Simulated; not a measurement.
# CaGdO3: from a guess to a relaxed structure, part 3 of 3

Where does this trial cell of CaGdO3 go when cell and atoms are let free?

DFT PBE, scalar-relativistic, plane waves, PAW.

## (5) Changing settings: occupations.method tetrahedron, dr2_threshold 1.0e-05, width left out

Contents of input.yaml:

```yaml
crystal:
  lattice:
    - [4.3081006828, 0.0, 0.0]
    - [0.0, 4.3081006828, 0.0]
    - [0.0, 0.0, 4.3081006828]
  atoms:
    - { symbol: Ca, position: [0.5, 0.5, 0.5] }
    - { symbol: Gd, position: [0.0, 0.0, 0.0], spin: 7.09 }
    - { symbol: O, position: [0.5, 0.0, 0.0], spin: -0.24 }
    - { symbol: O, position: [0.0, 0.5, 0.0], spin: -0.24 }
    - { symbol: O, position: [0.0, 0.0, 0.5], spin: -0.24 }
basis:
  ecutwfc: 420
kpoints:
  mp_grid: { grid: [10, 10, 10] }
hamiltonian:
  xc: pbe
scf:
  occupations: { method: tetrahedron }
  convergence: { dr2_threshold: 1.0e-05 }
output:
  forces: true
  eigenvalues: true
  stress: true
magnetization:
  spin_polarized: true
```

The run is started by

```sh
> dft run input.yaml --threads 1 --pin off --max-ram 2048MiB --backend cpu --events-out ev --progress --plain --runs-dir out
```

The program printed:

```text
Warning: output.forces, output.stress, relax.cell or npt_langevin: where a Kohn–Sham band that disperses or a degenerate level is filled in part under the method tetrahedron, the forces or the stress that this run publishes need not agree with its energy (scf.occupations.method in the input reference, under Limitations); prefer a smearing scheme for the forces or the stress
Warning: scf.convergence.dr2_threshold = 1e-5 eV is looser than this run's default, which is 1e-7 eV or tighter. The error in the forces grows as the threshold's square root, so leave the key out unless less accurate forces are enough
Warning: output.stress: scf.convergence.dr2_threshold = 1e-5 eV is looser than the 5e-10 eV advised for a printed stress (1e-10 eV for each atom of the cell: 5). What an SCF threshold leaves in a stress goes as its square root, and in the free energy as the threshold itself, and one threshold admits the most on a small cell: of the crystals measured, under no hybrid functional and no lock of the moments, on runs that ended without the residual-converged pass, on stresses that held no estimate of that error, the worst erred by over 100 MPa in a component at 1e-7 eV an atom and by under 5 at 1e-10. Set scf.convergence.dr2_threshold to 5e-10 eV or tighter. The threshold is an SCF's pass mark: one that does not reach it within its budget of iterations ends unconverged, or closes short of it on a stop that the run arms, and scf.convergence.dr2_threshold's page says what that costs each kind of run
Warning: RAYON_NUM_THREADS=1 ignored (pool sized by the plan → 1); use --threads N
Engine: dft, x86_64-unknown-linux-gnu
Pseudopotentials: kind: paw
Pseudopotential: Ca, paw, valence charge 10, recommended cutoff 420 eV (normal), Ca.paw
Pseudopotential: Gd, paw, valence charge 18, recommended cutoff 420 eV (normal), Gd.paw
Pseudopotential: O, paw, valence charge 6, recommended cutoff 420 eV (normal), O.paw
Functional definition: PBE
  parameter kappa = 0.804
  parameter beta = 0.06672455060314922
  exchange = pbe_x(kappa = kappa, mu = beta*pi^2/3)
  correlation = pbe_c(beta = beta)
Crystal: 5 atoms, lattice volume = 79.957 Å³
Basis set: ecut = 420 eV, 1551 PW (Γ), exchange–correlation on 60×60×60 points (8 copies of the dense FFT grid, shifted against one another)
Bands: 33, of which v1, the nominal top of the filled ones, is band 23 counted from 1 (22 counted from 0)
Symmetry: 48 space group operations
Space group: Pm-3m (ITA 221), of the structure as read, at distance tolerance 4.3e-5 Å
Magnetic group: BNS 221.92 (UNI 1594), of the structure as read, at distance tolerance 4.3e-5 Å
k-points: 56 of 1000
Non-local potential: Ca, projectors of the file, l = 0: 3, l = 1: 2, l = 2: 2
Non-local potential: Gd, projectors of the file, l = 0: 3, l = 1: 2, l = 2: 2, l = 3: 3
Non-local potential: O, projectors of the file, l = 0: 2, l = 1: 2, l = 2: 1
PAW form: soft (Blöchl's): semilocal exchange-correlation on the pseudo side does not see the compensation charge
PAW one-centre angular grid: Ca, 110 points (default); XC on 64 Gauss nodes
PAW one-centre angular grid: Gd, 590 points (default); XC on 64 Gauss nodes
PAW one-centre angular grid: O, 110 points (default); XC on 64 Gauss nodes
Initial density: superposition of atomic densities (chi_scale 0.1, normalization cell, long waves kept (reshape's long-wave potential 0.00 eV rms))
Starting moments: Σ|m| = 7.81 μB on 4 of 5 sites
Initial wavefunctions: pseudopotential atomic-orbital guess
Functional: x = pbe(κ = 0.804, μ = 0.2195149727645171), c = pbe(β = 0.06672455060314922)
SCF iter   1: F=—  HF=-12855.012153 eV  |F-HF|=—  |Δ(HF+E_count)|=         —  Δρ=1.66e-1 (↑1.66e-1 ↓1.02e-1)  dr2=4.16e1  dr2_m=6.40e0  M=5.226 μB ∫|m|=5.701 μB  β_m=0.10  ethr=3.10e-3  ⟨swp⟩=7.9  Hψ=17356  notcnv=0
Mixer restart at iter 1: flushing history
preconditioner: auto → Kerker (q_TF=auto, 2.488 Å⁻¹)  [metal: no gap  n_scr=18 (ndim 8)  ℏωp=26.9 eV  f_vac=0.000]
spin=Collinear: Kerker preconditioning applied to the charge; magnetization (m = ρ↑ − ρ↓) channel mixes plain (no charge-response kernel on spin).
SCF iter   2: F=—  HF=-12854.238876 eV  |F-HF|=—  |Δ(HF+E_count)|=   7.73e-1  Δρ=1.53e-1 (↑1.11e-1 ↓1.53e-1)  dr2=1.69e0  dr2_m=1.25e1  M=6.000 μB ∫|m|=7.035 μB  β_m=0.28  ethr=3.10e-3  ⟨swp⟩=3.3  Hψ=7988  notcnv=0  defer=510
Mixer restart at iter 2: flushing history
SCF iter   3: F=—  HF=-12854.073413 eV  |F-HF|=—  |Δ(HF+E_count)|=   1.65e-1  Δρ=1.14e-1 (↑8.71e-2 ↓1.14e-1)  dr2=1.53e0  dr2_m=7.13e0  M=6.000 μB ∫|m|=7.022 μB  β_m=0.65  ethr=3.10e-3  ⟨swp⟩=2.2  Hψ=7016  notcnv=0  defer=381
Mixer restart at iter 3: flushing history
SCF iter   4: F=—  HF=-12853.413710 eV  |F-HF|=—  |Δ(HF+E_count)|=   6.60e-1  Δρ=5.10e-2 (↑4.16e-2 ↓5.10e-2)  dr2=1.42e0  dr2_m=1.30e0  M=6.000 μB ∫|m|=6.999 μB  β_m=1.00  ethr=3.10e-3  ⟨swp⟩=2.0  Hψ=6833  notcnv=0  defer=391
SCF iter   5: F=—  HF=-12853.702610 eV  |F-HF|=—  |Δ(HF+E_count)|=   2.89e-1  Δρ=1.67e-2 (↑1.58e-2 ↓1.67e-2)  dr2=7.52e-1  dr2_m=3.15e-2  M=6.000 μB ∫|m|=7.011 μB  β_m=0.30  ethr=3.08e-3  ⟨swp⟩=2.0  Hψ=5575  notcnv=0  defer=387
Mixer restart at iter 5: flushing history
spin-set hold released at iteration 5 (site moments contracting): the magnetisation degrees of freedom join the quasi-Newton model from the next iteration; the mixer history was flushed
SCF iter   6: F=—  HF=-12854.972261 eV  |F-HF|=—  |Δ(HF+E_count)|=    1.27e0  Δρ=1.32e-2 (↑1.26e-2 ↓1.32e-2)  dr2=5.03e-1  dr2_m=2.89e-2  M=6.000 μB ∫|m|=7.075 μB  β_m=0.65  ethr=1.63e-3  ⟨swp⟩=2.2  Hψ=5524  notcnv=0  defer=400
SCF iter   7: F=—  HF=-12856.284531 eV  |F-HF|=—  |Δ(HF+E_count)|=    1.31e0  Δρ=1.85e-2 (↑1.85e-2 ↓8.13e-3)  dr2=4.69e-1  dr2_m=2.15e-2  M=6.000 μB ∫|m|=7.086 μB  β_m=0.53  ethr=1.09e-3  ⟨swp⟩=3.2  Hψ=7849  notcnv=0  defer=364
SCF iter   8: F=—  HF=-12856.209425 eV  |F-HF|=—  |Δ(HF+E_count)|=   7.51e-2  Δρ=4.30e-3 (↑4.30e-3 ↓3.28e-3)  dr2=3.96e-2  dr2_m=3.80e-3  M=6.000 μB ∫|m|=7.216 μB  β_m=0.63  ethr=1.02e-3  ⟨swp⟩=2.7  Hψ=6316  notcnv=0  defer=347
SCF iter   9: F=—  HF=-12856.213403 eV  |F-HF|=—  |Δ(HF+E_count)|=   3.98e-3  Δρ=2.26e-3 (↑1.54e-3 ↓2.26e-3)  dr2=1.69e-2  dr2_m=4.09e-4  M=6.000 μB ∫|m|=7.209 μB  β_m=0.71  ethr=8.62e-5  ⟨swp⟩=2.4  Hψ=5639  notcnv=0  defer=347
SCF iter  10: F=—  HF=-12856.214874 eV  |F-HF|=—  |Δ(HF+E_count)|=   1.47e-3  Δρ=8.68e-4 (↑8.68e-4 ↓6.93e-4)  dr2=3.57e-3  dr2_m=2.14e-5  M=6.000 μB ∫|m|=7.222 μB  β_m=0.86  ethr=3.67e-5  ⟨swp⟩=2.5  Hψ=5493  notcnv=0  defer=347
SCF iter  11: F=—  HF=-12856.215945 eV  |F-HF|=—  |Δ(HF+E_count)|=   1.07e-3  Δρ=8.54e-4 (↑8.54e-4 ↓4.39e-4)  dr2=2.27e-3  dr2_m=4.78e-5  M=6.000 μB ∫|m|=7.226 μB  β_m=0.93  ethr=7.75e-6  ⟨swp⟩=2.3  Hψ=6396  notcnv=0  defer=347
SCF iter  12: F=—  HF=-12856.215746 eV  |F-HF|=—  |Δ(HF+E_count)|=   1.99e-4  Δρ=1.57e-4 (↑1.50e-4 ↓1.57e-4)  dr2=6.17e-5  dr2_m=3.82e-7  M=6.000 μB ∫|m|=7.222 μB  β_m=0.96  ethr=4.93e-6  ⟨swp⟩=3.1  Hψ=6085  notcnv=0  defer=347
iter 13 met the thresholds in force, and the SCF goes on: an eigenvalue changes by 97.97 meV, over its tolerance of 10.00 meV (output.eigenvalues, Limitations)
SCF iter  13: F=-12856.215761 eV  HF=-12856.215762 eV  |F-HF|=1.25e-6  |Δ(HF+E_count)|=   1.63e-5  Δρ=6.11e-5 (↑6.11e-5 ↓4.34e-5)  dr2=8.78e-6  dr2_m=6.30e-7  M=6.000 μB ∫|m|=7.223 μB  β_m=0.98  ethr=2.17e-8  ⟨swp⟩=7.1  Hψ=17204  notcnv=0
iter 14 met the thresholds in force, and the SCF goes on: an eigenvalue changes by 97.97 meV, over its tolerance of 10.00 meV (output.eigenvalues, Limitations)
SCF iter  14: F=-12856.215763 eV  HF=-12856.215763 eV  |F-HF|=6.75e-9  |Δ(HF+E_count)|=   9.46e-7  Δρ=9.02e-6 (↑9.02e-6 ↓8.67e-6)  dr2=2.62e-7  dr2_m=3.21e-9  M=6.000 μB ∫|m|=7.223 μB  β_m=0.97  ethr=1.91e-8  ⟨swp⟩=1.8  Hψ=11565  notcnv=0
SCF iter  15: F=-12856.215763 eV  HF=-12856.215763 eV  |F-HF|=1.05e-8  |Δ(HF+E_count)|=   5.93e-8  Δρ=6.73e-6 (↑6.73e-6 ↓2.30e-6)  dr2=4.86e-8  dr2_m=7.45e-9  M=6.000 μB ∫|m|=7.223 μB  ethr=5.70e-10  ⟨swp⟩=1.0  Hψ=11173  notcnv=0
SCF 1 converged in 15 iterations: F = -12856.215763 eV  dr2 = 4.86e-8
this state was not tested for a lower state beside it, because cold or Methfessel-Paxton smearing, or corrected tetrahedra, fill the levels in a way that the test cannot read (fill_not_monotonic; see scf.lower_state_search)
SCF converged after 15 iterations
an eigenvalue changed by more than its tolerance at an iteration that met the thresholds in force, so the SCF went on 2 times: the last check found none over its tolerance
Magnetization: 6.0000 μB (26.0000 up, 20.0000 down)
Absolute magnetization: 7.2228 μB (∫|ρ↑−ρ↓|, with the PAW one-centre terms)
Spin contamination: 0.4773 ħ² per cell (⟨S²⟩ above its minimum at these occupations)
Per-site moments (μB) at R_I (Å): [(0.010421492816656651, 1.2565934728224388), (6.380828896466074, 0.8885457658275), (-0.1971118067799504, 0.8885457658275), (-0.19711180677995194, 0.8885457658275), (-0.19711180677995033, 0.8885457658275)]
Free energy (F): -12856.215763 eV
Harris-Foulkes:  -12856.215763 eV  (|F-HF|=1.05e-8)
Internal energy: -12856.215769 eV  (E = F + TS)
E sigma→0 (E₀):  -12856.215763 eV
Entropy (-TS):   0.000005 eV (0.001 meV/atom)
Fermi energy:    7.882245 eV
--- Per-component energies (eV) ---
  E_band       = -181.904176
  E_kinetic    = 1213.914439
  E_local      = -4125.545943  (includes V_loc(G=0)·N_el)
  E_nonlocal   = 484.418543
  E_hartree    = 1613.229724
  E_xc         = -597.554076
  E_vxc        = -713.690453  (∫ρ·V_xc dr)
  E_paw        = -7774.941290  (= ΣΔE_a)
  E_vpaw       = -267.462687  (= ΣTr[D̂ρ^β])
  E_aug_tail   = 0.007180  (compensation charges beyond the density's cutoff)
  E_ewald      = -3669.744346
  E_smearing   = 0.000005  (= −TS)
  E_closure    = 0.000000  (closes the sum)
  Σ components = -12856.215763   (vs F -12856.215763, Δ=0.00e0)
--- Forces (eV/Å), atoms counted from 1 ---
  atom   1  Ca     0.00000000     0.00000000    -0.00000000
  atom   2  Gd    -0.00000000     0.00000000     0.00000000
  atom   3  O      0.00000000    -0.00000000    -0.00000000
  atom   4  O      0.00000000    -0.00000000    -0.00000000
  atom   5  O      0.00000000     0.00000000     0.00000000
  max |Σ_I F_I| component: 4.15e-29 eV/Å
--- Stress (GPa, compression-positive) ---
       -0.036989      -0.000000      -0.000000
        0.000000      -0.036989       0.000000
        0.000000       0.000000      -0.036989
  P = ⅓ Tr σ = -0.0370 GPa (-0.370 kbar)
--- Band table (eV; the first three rows and the last of 112) ---
  k-point 0 ↑: bands = ["-34.0488", "-32.9615", "-13.8836", "-13.8836", "-13.8836", "-11.7800", "-11.7800", "-11.7800", "-8.3810", "-8.1823", "-8.1823", "5.4261", "5.4261", "5.4261", "5.6365", "5.6365", "5.6365", "6.1115", "6.4900", "6.4900", "6.4900", "7.3804", "7.3804", "7.3804", "8.7690", "8.7690", "8.7690", "10.8107", "11.6546", "11.6546", "11.8893", "11.8893", "11.8893"]
  k-point 1 ↑: bands = ["-34.0482", "-32.9615", "-13.8867", "-13.8830", "-13.8830", "-11.8982", "-11.7791", "-11.7791", "-8.3353", "-8.1809", "-8.0180", "5.3989", "5.4305", "5.4305", "5.6224", "5.6396", "5.6396", "6.1108", "6.4076", "6.4637", "6.4637", "7.3069", "7.3069", "7.3412", "8.4347", "8.7550", "8.7550", "11.0114", "11.7250", "11.7435", "11.9354", "12.0273", "12.0273"]
  k-point 2 ↑: bands = ["-34.0467", "-32.9613", "-13.8948", "-13.8815", "-13.8815", "-12.1644", "-11.7770", "-11.7770", "-8.3014", "-8.1771", "-7.5343", "5.3195", "5.4416", "5.4416", "5.5843", "5.6530", "5.6530", "6.1089", "6.1665", "6.3837", "6.3837", "7.1341", "7.1341", "7.2479", "7.7135", "8.7281", "8.7281", "11.5097", "11.9267", "11.9698", "12.0696", "12.3687", "12.3687"]
  k-point 55 ↓: bands = ["-32.9514", "-31.2166", "-13.8912", "-13.8912", "-13.8912", "-11.4985", "-11.4985", "-11.4985", "-5.6717", "-5.6717", "-5.6717", "4.3725", "4.3725", "4.4966", "4.4966", "4.4966", "4.9146", "7.5170", "7.5170", "7.5170", "10.9927", "11.0058", "11.0058", "11.0058", "11.1225", "11.1225", "11.1225", "12.4075", "12.4075", "12.4075", "13.1620", "13.1620", "14.0991"]
```

Wall time 52 s (1 thread of AMD EPYC 7R43 (Zen 3), shared host); peak memory 0.54 GiB.

| run | ending | energy change | pressure (GPa) | gap (eV) | abs. moment (μB) | force (eV/Å) | cycles | time |
| --- | --- | --- | --- | --- | --- | --- | --- | --- |
| step 4 | converged | 0 | 0.0 | 0.00 | 7.22 | 0.00 | - | 3 min |
| variant | converged | -1.3 meV/atom (σ→0) | 0.0 | 0.00 | 7.22 | 0.00 | 15 | 52 s |

Changing the smearing and convergence setting moves the energy by -1.3 meV/atom (σ→0 values).

## (6) Outcome

What follows sums up all 3 parts. Changes of volume or cell count from the first structure of part 1.

| quantity | value |
| --- | --- |
| symmetry at the end (tolerance 0.05 Å) | space group Pm-3m (No. 221) |
| conventional cell | a = 4.308 Å, b = 4.308 Å, c = 4.308 Å, α = 90.00°, β = 90.00°, γ = 90.00° |
| volume | 15.99 Å³/atom |
| energy over the elements (uncorrected; H, N, O, F and Cl as molecules) | -2.44 eV/atom |
| gap on the mesh | none (metal) |
| total moment | 6.00 μB/cell |

What this shows: The space group Pm-3m (No. 221) is kept, and the volume per atom grows by 6.5 % from the first guess. It lies below the elements, which doesn't yet make it stable: competing phases were not computed in this session. No finished test with a distortion of lower symmetry is shown, so the end may be a saddle point. Spin-orbit coupling is left out for Gd. The open f shell has no Hubbard U here, which places its levels poorly. Other magnetic orders were not searched.
